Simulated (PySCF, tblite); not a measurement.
# C3H6FO4S−, an ion with solvent molecules: infrared bands, interaction energy, NMR shifts and core binding energies, part 4 of 4

tblite 0.8.0 and PySCF 2.14.0. Atoms count from 0, parts from 1. Earlier steps stand in the parts before.

## Step 9: Counterpoise and decomposition: minimum 3 of the search, PBE0-D3(BJ)/def2-SVPD

The job: settings as JSON, then the geometry in Å.

```
{"job": {"kind": "inter", "xc": "PBE0", "basis": "def2-SVPD", "disp": "d3bj"}, "charge": -1, "multiplicity": 1, "parts": [{"atoms": "0-4", "charge": -1, "multiplicity": 1}, {"atoms": "5-14", "charge": 0, "multiplicity": 1}]}
O      1.215085     1.188915    -1.574547
S      0.490218     0.478501    -0.544689
O      1.246375     0.214440     0.658418
O     -0.376488    -0.577656    -0.992074
F     -0.607544     1.657901    -0.015918
C      4.341762     0.366770     0.860091
C      4.728481     1.329918    -0.228825
C      3.747024     2.435427    -0.437224
O      5.746675     1.208262    -0.879050
H      3.269887     0.167742     0.813236
H      4.551175     0.825454     1.825941
H      4.912413    -0.555419     0.779112
H      2.871772     2.006521    -0.945296
H      4.166833     3.228236    -1.051998
H      3.392606     2.826323     0.512545
```

Method: PBE0-D3(BJ)/def2-SVPD interaction energy, counterpoise and uncorrected, gas phase.

The program printed:

```text
part 1, own basis, geometry of the cluster
coarse grid: 5968 points
cycle   1  E = -722.5744923622  dE =  1.397e+00  |g| = 1.227e+00  |ddm| = 3.017e+00
cycle   2  E = -722.1765954669  dE =  3.979e-01  |g| = 1.931e+00  |ddm| = 2.573e+00
cycle   3  E = -722.8427243359  dE = -6.661e-01  |g| = 1.518e-01  |ddm| = 1.663e+00
cycle   4  E = -722.8461263305  dE = -3.402e-03  |g| = 6.718e-02  |ddm| = 1.513e-01
cycle   5  E = -722.8468204493  dE = -6.941e-04  |g| = 1.543e-02  |ddm| = 4.781e-02
cycle   6  E = -722.8468705551  dE = -5.011e-05  |g| = 1.891e-03  |ddm| = 1.455e-02
cycle   7  E = -722.8468707180  dE = -1.630e-07  |g| = 1.668e-03  |ddm| = 2.459e-03
final grid: 56976 points
cycle   8  E = -722.9406937793  dE = -1.219e-05  |g| = 7.680e-03  |ddm| = 2.822e-02
cycle   9  E = -722.9406795504  dE =  1.423e-05  |g| = 1.173e-02  |ddm| = 1.405e-02
cycle  10  E = -722.9407044446  dE = -2.489e-05  |g| = 1.761e-03  |ddm| = 9.133e-03
cycle  11  E = -722.9407050250  dE = -5.804e-07  |g| = 2.568e-04  |ddm| = 1.470e-03
cycle  12  E = -722.9407050337  dE = -8.688e-09  |g| = 1.351e-04  |ddm| = 3.147e-04
cycle  13  E = -722.9407050371  dE = -3.389e-09  |g| = 2.656e-05  |ddm| = 1.113e-04
cycle  14  E = -722.9407050372  dE = -1.027e-10  |g| = 1.160e-05  |ddm| = 2.543e-05
converged SCF energy = -722.9407050372

part 2, own basis, geometry of the cluster
coarse grid: 8064 points
cycle   1  E = -192.6446612031  dE =  3.882e-01  |g| = 7.483e-01  |ddm| = 3.791e+00
cycle   2  E = -192.2713885441  dE =  3.733e-01  |g| = 1.560e+00  |ddm| = 2.081e+00
cycle   3  E = -192.7598200750  dE = -4.884e-01  |g| = 1.474e-01  |ddm| = 1.527e+00
cycle   4  E = -192.7647968354  dE = -4.977e-03  |g| = 4.467e-02  |ddm| = 2.080e-01
cycle   5  E = -192.7652686812  dE = -4.718e-04  |g| = 4.625e-03  |ddm| = 5.243e-02
cycle   6  E = -192.7652724679  dE = -3.787e-06  |g| = 1.421e-03  |ddm| = 6.631e-03
final grid: 77064 points
cycle   7  E = -192.7986744453  dE = -4.075e-06  |g| = 1.189e-02  |ddm| = 5.935e-02
cycle   8  E = -192.7985935329  dE =  8.091e-05  |g| = 2.355e-02  |ddm| = 2.924e-02
cycle   9  E = -192.7987025105  dE = -1.090e-04  |g| = 1.703e-03  |ddm| = 1.934e-02
cycle  10  E = -192.7987031560  dE = -6.456e-07  |g| = 1.063e-04  |ddm| = 1.800e-03
cycle  11  E = -192.7987031589  dE = -2.843e-09  |g| = 2.772e-05  |ddm| = 3.035e-04
cycle  12  E = -192.7987031591  dE = -2.111e-10  |g| = 7.099e-06  |ddm| = 6.649e-05
converged SCF energy = -192.7987031591

part 1, own basis, relaxed alone: E = -722.9408048898 (as before)

part 2, own basis, relaxed alone: E = -192.7989359997 (as before)

cluster
final grid: 134040 points
cycle   1  E = -915.7524371493  dE = -1.382e-02  |g| = 9.291e-02  |ddm| = 2.440e+00
cycle   2  E = -915.7492805877  dE =  3.157e-03  |g| = 1.619e-01  |ddm| = 3.918e-01
cycle   3  E = -915.7544970861  dE = -5.216e-03  |g| = 2.423e-02  |ddm| = 1.790e-01
cycle   4  E = -915.7546187989  dE = -1.217e-04  |g| = 3.477e-03  |ddm| = 4.363e-02
cycle   5  E = -915.7546204515  dE = -1.653e-06  |g| = 2.108e-03  |ddm| = 5.645e-03
cycle   6  E = -915.7546212274  dE = -7.759e-07  |g| = 5.798e-04  |ddm| = 2.527e-03
cycle   7  E = -915.7546212841  dE = -5.673e-08  |g| = 2.078e-04  |ddm| = 8.492e-04
cycle   8  E = -915.7546212918  dE = -7.707e-09  |g| = 5.149e-05  |ddm| = 2.439e-04
cycle   9  E = -915.7546212923  dE = -4.816e-10  |g| = 1.824e-05  |ddm| = 7.149e-05
converged SCF energy = -915.7546212923

part 1 in the basis of the cluster
final grid: 134040 points
cycle   1  E = -722.9423055713  dE = -1.598e-03  |g| = 2.644e-03  |ddm| = 1.504e+00
cycle   2  E = -722.9423073378  dE = -1.767e-06  |g| = 2.159e-03  |ddm| = 5.519e-02
cycle   3  E = -722.9423080454  dE = -7.075e-07  |g| = 1.010e-03  |ddm| = 3.925e-03
cycle   4  E = -722.9423082139  dE = -1.685e-07  |g| = 3.174e-04  |ddm| = 1.423e-03
cycle   5  E = -722.9423082316  dE = -1.772e-08  |g| = 9.002e-05  |ddm| = 3.295e-04
cycle   6  E = -722.9423082331  dE = -1.450e-09  |g| = 1.428e-05  |ddm| = 8.751e-05
cycle   7  E = -722.9423082331  dE = -3.183e-11  |g| = 6.932e-06  |ddm| = 1.962e-05
converged SCF energy = -722.9423082331

part 2 in the basis of the cluster
final grid: 134040 points
cycle   1  E = -192.7993532480  dE = -6.490e-04  |g| = 1.526e-03  |ddm| = 1.641e+00
cycle   2  E = -192.7993540708  dE = -8.228e-07  |g| = 7.722e-04  |ddm| = 6.842e-02
cycle   3  E = -192.7993539998  dE =  7.092e-08  |g| = 1.000e-03  |ddm| = 3.491e-03
cycle   4  E = -192.7993541942  dE = -1.944e-07  |g| = 1.009e-04  |ddm| = 1.079e-03
cycle   5  E = -192.7993541965  dE = -2.311e-09  |g| = 8.682e-06  |ddm| = 1.483e-04
cycle   6  E = -192.7993541966  dE = -1.921e-11  |g| = 2.695e-06  |ddm| = 3.013e-05
converged SCF energy = -192.7993541966

Interaction energy (kcal/mol)
  counterpoise      -10.212
  uncorrected       -11.624
  dispersion part    -2.080
  deformation         0.199
  binding           -10.013

Decomposition of the uncorrected value (kcal/mol)
  electrostatic     -17.212
  Pauli              17.713
  orbital           -10.045
  dispersion         -2.080

Charge of each part in the cluster: -0.944 -0.056
```

Wall time 85 s (1 thread of Arm Neoverse N1, shared host); peak memory 0.7 GiB.

Counterpoise interaction energy: -10.21 kcal/mol.

## Step 10: Comparing the runs

Energies in kcal/mol, with wall time:

```csv
run,counterpoise,BSSE,electrostatic,Pauli,orbital,dispersion,time
PBE0-D3(BJ)/def2-SVPD,-7.37,1.74,-20.39,23.98,-9.89,-2.81,1.7 min
TPSSh-D3(BJ)/def2-SVP,-6.52,7.36,-15.82,20.23,-14.56,-3.73,48 s
"minimum 2 of the search, PBE0-D3(BJ)/def2-SVPD",-9.85,1.55,-18.84,20.15,-10.27,-2.44,91 s
"minimum 3 of the search, PBE0-D3(BJ)/def2-SVPD",-10.21,1.41,-17.21,17.71,-10.05,-2.08,85 s
```

## Step 11: Results

What follows sums up all 4 parts.

```
                                                    quantity                                                         value
                                   binding energy (GFN2-xTB)  -14.51 kcal/mol (rough: tight binding is poor for bare ions)
                   strongest single infrared mode (GFN2-xTB)                                                     1227 cm⁻¹
    interaction energy, counterpoise (PBE0-D3(BJ)/def2-SVPD)                                                -7.37 kcal/mol
                                         superposition error                                                 1.74 kcal/mol
                           binding energy (with deformation)                                                -7.09 kcal/mol
             ΔG of binding, 298 K, 1 atm (xTB thermal terms)                                                 +5.3 kcal/mol
                      ¹³C shifts against TMS (PBE0/pcSseg-1)                                         219.5, 36.4, 32.5 ppm
                       ¹H shifts against TMS (PBE0/pcSseg-1)                        5.41, 4.18, 4.05, 1.69, 1.28, 1.02 ppm
                      ¹⁷O shifts against H2O (PBE0/pcSseg-1)                                649.8, 241.2, 240.8, 239.5 ppm
                      ³³S shifts against CS2 (PBE0/pcSseg-1)                                                       351 ppm
                    ¹⁹F shifts against CFCl3 (PBE0/pcSseg-1)                                                      60.0 ppm
                             largest proton shift on binding                                                 H9, +3.28 ppm
C1s binding energies, SCAN/pcX-2 (standing for 2 of 3 atoms)                                       C5 287.08, C7 286.84 eV
O1s binding energies, SCAN/pcX-2 (standing for 1 of 4 atoms)                                                  O2 533.43 eV
 range of the interaction energy over the runs of this table                                      -10.21 to -6.52 kcal/mol
```

In words: At its xTB geometry the search ends with the contact H9···O2 (weak hydrogen bond, 2.02 Å); 4 starts can't prove it the lowest minimum. Further contacts there: H14···O0 (weak hydrogen bond, 2.21 Å), H12···O3 (weak hydrogen bond, 2.25 Å). At GFN2-xTB the lowest mode is imaginary (13i cm⁻¹), so the geometry is not a minimum there. The attractive terms split as electrostatic 62 %, orbital 30 %, dispersion 8 %, against 23.98 kcal/mol of Pauli repulsion. The terms sum to the uncorrected energy, so the orbital term holds the superposition error. The superposition error is 24 % of the corrected value, so this basis is small for the task. With harmonic xTB thermal terms the free energy of binding in the gas phase is about +5.3 kcal/mol; soft modes make that rough, and the xTB geometry has an imaginary mode. It rests on this geometry; another minimum binds 2.92 kcal/mol more strongly at the same level. The geometry is that of tight binding, not a minimum at this level, so the binding values are rough. On binding (GIAO PBE0/pcSseg-1 NMR shielding, non-relativistic, gas phase), H9 moves most among the protons, 3.28 ppm downfield. C5 (carbon bonded to C, 3 H) binds its C1s electron 0.25 eV more tightly than C7 (carbon bonded to C, 3 H). Only 2 of the 3 C atoms are covered by sound results. The interaction energy runs from -10.21 (minimum 3 of the search, PBE0-D3(BJ)/def2-SVPD) to -6.52 kcal/mol (TPSSh-D3(BJ)/def2-SVP).
